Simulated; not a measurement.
Debugging a ladder of methods at one geometry of BH6NOSn, SMILES [BH2][SnH]([NH2])[OH] (unnamed code's Python interface).

The script, `methods_bh6nosn.py`:
```python
"""One geometry of BH6NOSn, method by method."""

from pathlib import Path

import dft as az
from ase import Atoms
import numpy as np

atoms = Atoms(["B", "Sn", "N", "O", "H", "H", "H", "H", "H", "H"], positions=[
    (-0.6075, 1.5595, 0.8799),
    (0.3561, 0.1822, -0.4995),
    (1.0968, -1.3805, 0.581),
    (-0.8728, -0.4996, -1.8185),
    (-1.1681, 2.5682, 0.4174),
    (-0.6858, 1.4023, 2.0271),
    (1.6846, 1.0077, -1.3352),
    (1.5596, -2.0459, -0.1),
    (0.3223, -1.8353, 1.0968),
    (-1.6021, -1.0097, -1.2459),
])
molecule = az.Crystal.molecule_from_ase(atoms)

job = molecule.calculation()
job = job.basis(gaussian="def2-SVP")
job = job.occupations("fermi_dirac", width=0.1)

print("functional    E (Ha)        dipole (D)   HOMO (eV)  LUMO (eV)")
for name in ["r2scan0", "revpbe", "hse06", "pbe", "blyp", "b3lyp"]:
    r = job.functional(name).forces().orbitals().run(threads=1, runs_dir="runs").report
    lines = Path(r["orbitals_path"]).read_text().splitlines()
    field_of = lambda key: [line.split("=")[1].strip() for line in lines if line.startswith(key)]
    orbitals = [(27.211386 * float(e), s, float(n)) for e, s, n in zip(field_of("Ene="), field_of("Spin="), field_of("Occup="))]
    homo = max(e for e, _, n in orbitals if n > 0.5)
    lumo = min(e for e, _, n in orbitals if n < 0.5)
    dipole = 4.803205 * np.linalg.norm(r["charge_distribution"]["dipole_moment_e_ang"])
    print(f"{name:10s} {r['free_energy_ev'] / 27.211386246:14.6f} {dipole:9.3f} {homo:11.3f} {lumo:10.3f}")
```

```console
$ python methods_bh6nosn.py
functional    E (Ha)        dipole (D)   HOMO (eV)  LUMO (eV)
Traceback (most recent call last):
  File "methods_bh6nosn.py", line 29, in <module>
    r = job.functional(name).forces().orbitals().run(threads=1, runs_dir="runs").report
        ~~~~~~~~~~~~~~~~~~~~~~~~~~~~~~~~~~~~~~~~~~~~^^^^^^^^^^^^^^^^^^^^^^^^^^^^
  ...
dft.RefusalError: invalid value for `basis.gaussian`: such a run doesn't read scf.occupations; remove what it names
```
(Library frames cut from the traceback.)

What is wrong, and how is it mended?

The fault: in this program a Gaussian-basis run takes no smearing. Mended:

```diff
--- before
+++ after
@@ -22,5 +22,3 @@
 
-job = molecule.calculation()
-job = job.basis(gaussian="def2-SVP")
-job = job.occupations("fermi_dirac", width=0.1)
+job = molecule.calculation().basis(gaussian="def2-SVP")
```

With that change:

```console
$ python methods_bh6nosn.py
functional    E (Ha)        dipole (D)   HOMO (eV)  LUMO (eV)
r2scan0       -372.483762     1.960      -7.303     -2.559
revpbe        -372.539928     1.854      -5.563     -3.537
hse06         -372.354274     1.922      -6.668     -3.112
pbe           -372.341491     1.869      -5.614     -3.650
blyp          -372.429541     1.884      -5.451     -3.449
b3lyp         -372.622073     1.927      -6.775     -2.900
```

Total energies depend on the basis set; only differences at equal settings carry meaning. The geometry is a force-field or estimated start, not a minimum of this method, and the basis set is short of its limit. A lower total doesn't mark the better method: functionals have no common bound, and MP2 and coupled cluster aren't variational. def2 sets replace the cores of elements past krypton by effective core potentials. b3lyp holds the VWN-RPA fit, as in Gaussian; the form of ORCA and Turbomole is b3lyp5. Levels such as HOMO and LUMO are orbital energies: with these approximate functionals they aren't the ionisation energy and electron affinity, and their gap isn't the fundamental gap. hse06 follows the composition of plane-wave codes, whose totals differ by tens of mHa, up to about 0.1 Ha, from the form usual in Gaussian-basis programs (wpbeh). Run time: 20 s on 1 thread of Intel(R) Xeon(R) Processor @ 2.30GHz, with other jobs on the host, peak memory 0.34 GiB.
